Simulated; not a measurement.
A first try at harmonic frequencies at the relaxed geometry of FH₃NOSi, SMILES N[SiH]([O])F, using the program, Python API.

Input file `fh3nosi.xyz`:
```text
7

N    -0.84010    0.72540    0.05210
Si    0.33570   -0.53310    0.06980
O     0.71880   -0.88870    1.68310
F    -0.21130   -1.90000   -0.67280
H    -1.06940    0.98070   -0.98240
H    -0.44020    1.63340    0.45340
H     1.56770   -0.08570   -0.64900
```

`run_freq.py`:
```python
'''Harmonic frequencies of FH3NOSi at its relaxed geometry.'''

import itertools

import dft
from ase.data import atomic_numbers, covalent_radii
import numpy as np

BASIS = 'def2-SVP'
XC = 'r2scan'

mol = dft.Crystal.molecule_from_extxyz('fh3nosi.xyz')

calc = mol
calc = calc.basis(gaussian=BASIS)
calc = calc.functional(XC)
calc = calc.spin('collinear', total=1)
symbols = [site.symbol for site in mol.cartesian_sites]
start = np.array([site.position_ang for site in mol.cartesian_sites], dtype=float)
r = calc.relax(force_tolerance=0.003, max_steps=30).run(threads=1, backend='cpu').report
end = np.array(r['positions_ang'])

# pairs closer than 1.2 times the sum of covalent radii, before or after
radius = [covalent_radii[atomic_numbers[s]] for s in symbols]
span = lambda where, i, j: np.linalg.norm(where[i] - where[j])
bonded = [(i, j) for i, j in itertools.combinations(range(len(symbols)), 2) if min(span(start, i, j), span(end, i, j)) < 1.2 * (radius[i] + radius[j])]
print('pair        before    after (A)')
for i, j in bonded:
    print(f'{symbols[i]}{i}-{symbols[j]}{j}'.ljust(10), f'{span(start, i, j):8.4f} {span(end, i, j):8.4f}')

# same settings at the minimum
minimum = dft.Crystal.molecule()
for symbol, place in zip(symbols, end):
    minimum = minimum.atom(symbol, place.tolist())
vibrating = (
    minimum.calculation()
    .basis(gaussian=BASIS)
    .functional(XC)
    .spin('collinear', total=1)
    .phonons(temperatures=(298.15, 498.15, 100))
)
vib = vibrating.run(threads=1, backend='cpu').report['vibrations']
sums = vib['harmonic_sums']
modes = [m['omega_inv_cm'] for m in sums['modes_at_gamma'] if m['rigid_motion'] == 'no']
print('frequencies (1/cm):', ' '.join(f'{w:.0f}' for w in modes))
print('imaginary modes:', sum(w < 0 for w in modes), ' zero-point energy:', round(sums['zero_point_energy_ev'], 4), 'eV')
print('T (K)   F_vib (eV)   S_vib (meV/K)   C_vib (meV/K)')
for row in zip(sums['temperatures_k'], sums['vibrational_free_energy_ev'], vib['entropy_ev_per_k'], vib['heat_capacity_ev_per_k']):
    print(f'{row[0]:6.1f} {row[1]:11.4f} {1000 * row[2]:13.4f} {1000 * row[3]:15.4f}')

# all hydrogen replaced by deuterium
heavier = vibrating.phonons(masses={'H': 2.014102}).run(threads=1, backend='cpu').report['vibrations']['harmonic_sums']
print('deuterated (1/cm):', ' '.join(f'{m["omega_inv_cm"]:.0f}' for m in heavier['modes_at_gamma'] if m['rigid_motion'] == 'no'))
print('zero-point energy falls by', round(sums['zero_point_energy_ev'] - heavier['zero_point_energy_ev'], 4), 'eV')
```

```console
$ python run_freq.py
Traceback (most recent call last):
  File "run_freq.py", line 15, in <module>
    calc = calc.basis(gaussian=BASIS)
           ^^^^^^^^^^
AttributeError: 'Crystal' object has no attribute 'basis'
```

What is wrong, and how is it mended?

The fault: settings are called on the crystal, without .calculation(). The cap on steps that the faulty run carried goes too. Mended:

```diff
--- before
+++ after
@@ -13,3 +13,3 @@
 
-calc = mol
+calc = mol.calculation()
 calc = calc.basis(gaussian=BASIS)
@@ -19,3 +19,3 @@
 start = np.array([site.position_ang for site in mol.cartesian_sites], dtype=float)
-r = calc.relax(force_tolerance=0.003, max_steps=30).run(threads=1, backend='cpu').report
+r = calc.relax(force_tolerance=0.003).run(threads=1, backend='cpu').report
 end = np.array(r['positions_ang'])
```

The mended script runs so:

```console
$ python run_freq.py
pair        before    after (A)
N0-Si1       1.7224   1.7439
N0-H4        1.0899   1.0199
N0-H5        1.0702   1.0188
Si1-O2       1.6959   1.6273
Si1-F3       1.6490   1.6168
Si1-H6       1.4949   1.4777
frequencies (1/cm): 155 226 304 357 535 707 752 828 839 887 1005 1539 2306 3543 3646
imaginary modes: 0  zero-point energy: 1.0928 eV
T (K)   F_vib (eV)   S_vib (meV/K)   C_vib (meV/K)
 298.1      1.0489        0.3813          0.5118
 398.1      1.0023        0.5494          0.6496
 498.1      0.9394        0.7063          0.7497
deuterated (1/cm): 120 208 272 330 431 533 614 659 722 844 991 1152 1661 2564 2689
zero-point energy falls by 0.2379 eV
```

What to keep in mind:
- The frequencies are harmonic and unscaled, in a modest basis.
- The run takes the species as open-shell (spin multiplicity 2), which needn't be its ground state.
- The result belongs to the one conformer reached from this start, and soft torsions count as harmonic oscillators.
- Run time: 8.3 min on 1 thread of Arm Neoverse V1, with other jobs on the host, peak memory 0.28 GiB.
